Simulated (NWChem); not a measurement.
Species: C$_{5}$H$_{8}$; SMILES CCC#CC

```xyz
13

C      0.2203     2.6574    -0.0009
C     -0.0848     1.2283     0.0267
C     -0.3424     0.0464     0.0504
C     -0.6283    -1.3908     0.0761
C      0.6336    -2.2614    -0.0762
H      1.2958     2.8339    -0.1273
H     -0.0873     3.1507     0.9296
H     -0.2957     3.1613    -0.8277
H     -1.3393    -1.6376    -0.7249
H     -1.1356    -1.6469     1.0168
H      1.1376    -2.0536    -1.0256
H      1.3436    -2.0625     0.7330
H      0.3701    -3.3247    -0.0508
```
Atoms are numbered in this order, from 1.

Computed with NWChem. Pople sets run with spherical d functions. Coordinates come from a B3LYP/6-31G* (spherical d) optimisation. GIAO values for the isolated, static molecule; σ is the absolute isotropic shielding, δ = σ(reference) − σ with the isolated reference molecule computed at the same levels (13C: tetramethylsilane, 1H: tetramethylsilane).

```csv
level,δ C1 (ppm),δ C2 (ppm),δ C3 (ppm),δ C4 (ppm),δ H6 (rotor mean) (ppm),δ H9 (ppm),δ H11 (rotor mean) (ppm)
B3LYP/6-311G**,4.5,78.7,84.3,17.0,1.75,2.19,1.08
PBE/pcSseg-1,5.3,78.8,84.8,17.6,1.83,2.21,1.03
PBE0/pcSseg-1,5.0,81.0,86.5,15.9,1.80,2.10,1.05
"LDA (Slater exchange, VWN5)/pcSseg-1",3.1,83.6,89.8,15.7,1.79,2.21,0.99
```
